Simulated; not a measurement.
A first try at a test of scalar relativity of BGeH4, SMILES [BH2][GeH2], using the Python package of the program (0.2.0).

Interactive session:
```pycon
>>> import warnings
>>> import dft
>>> import numpy as np
>>> GEOMETRY = """
... B    -1.01290    0.00120    0.03960
... Ge    0.96280    0.10190    0.43810
... H    -1.70090    0.94350    0.22280
... H    -1.48020   -0.99940   -0.37920
... H     1.62440   -1.26040    0.10810
... H     1.60680    1.21330   -0.42940
... """
>>> warnings.simplefilter("ignore", dft.DeckWarning)
>>> mol = dft.Crystal.molecule()
>>> for line in GEOMETRY.strip().splitlines():
...     symbol, *xyz = line.split()
...     mol = mol.atom(symbol, [float(v) for v in xyz])
...
>>> calc = (
...     mol.calculation()
...     .functional("B3LYP")
...     .spin("collinear", total=3)
...     .forces()
... )
>>> # a set contracted for a scalar-relativistic Hamiltonian goes with the relativistic run
>>> sets = {"none": "cc-pVTZ", "scalar": "cc-pVTZ-DK"}
>>> found = {kind: calc.basis(gaussian=basis).pseudopotentials(relativity=kind).run(threads=1).report for kind, basis in sets.items()}
>>> for kind, each in found.items():
...     dipole = 4.803205 * np.linalg.norm(each["charge_distribution"]["dipole_moment_e_ang"])
...     print(f"{kind:7s} E = {each['free_energy_ev']:.4f} eV  dipole {dipole:.3f} D  largest force component {np.abs(each['forces_ev_ang']).max():.4f} eV/A")
...
none    E = -57256.3351 eV  dipole 1.977 D  largest force component 3.1469 eV/A
scalar  E = -57849.1383 eV  dipole 2.038 D  largest force component 3.0951 eV/A
>>> print(f"relativity lowers the total energy by {found['none']['free_energy_ev'] - found['scalar']['free_energy_ev']:.3f} eV")
relativity lowers the total energy by 592.803 eV
```

No error stopped it. What is wrong with the input all the same?

The fault: the spin state is higher than the ground state's. The change:

```diff
--- before
+++ after
@@
     .functional("B3LYP")
-    .spin("collinear", total=3)
+    .spin("collinear", total=1)
     .forces()
```

Typed at the interpreter:
```pycon
[earlier lines as before]
>>> calc = (
...     mol.calculation()
...     .functional("B3LYP")
...     .spin("collinear", total=1)
...     .forces()
... )
>>> # a set contracted for a scalar-relativistic Hamiltonian goes with the relativistic run
>>> sets = {"none": "cc-pVTZ", "scalar": "cc-pVTZ-DK"}
>>> found = {kind: calc.basis(gaussian=basis).pseudopotentials(relativity=kind).run(threads=1).report for kind, basis in sets.items()}
>>> for kind, each in found.items():
...     dipole = 4.803205 * np.linalg.norm(each["charge_distribution"]["dipole_moment_e_ang"])
...     print(f"{kind:7s} E = {each['free_energy_ev']:.4f} eV  dipole {dipole:.3f} D  largest force component {np.abs(each['forces_ev_ang']).max():.4f} eV/A")
...
none    E = -57260.3254 eV  dipole 0.374 D  largest force component 0.6821 eV/A
scalar  E = -57853.1278 eV  dipole 0.357 D  largest force component 0.7320 eV/A
>>> print(f"relativity lowers the total energy by {found['none']['free_energy_ev'] - found['scalar']['free_energy_ev']:.3f} eV")
relativity lowers the total energy by 592.802 eV
```

Total energies depend on the basis set; only differences at equal settings carry meaning. The geometry is a force-field or estimated start, not a minimum of this method. The basis set changes with the Hamiltonian (a set recontracted for scalar relativity), and most of the change in the total lies in the cores. The species is open-shell (spin multiplicity 2). b3lyp holds the VWN-RPA fit, as in Gaussian; the form of ORCA and Turbomole is b3lyp5. It ran for 24 s on 1 thread of Arm Neoverse N1 (shared host), peak memory 0.34 GiB.
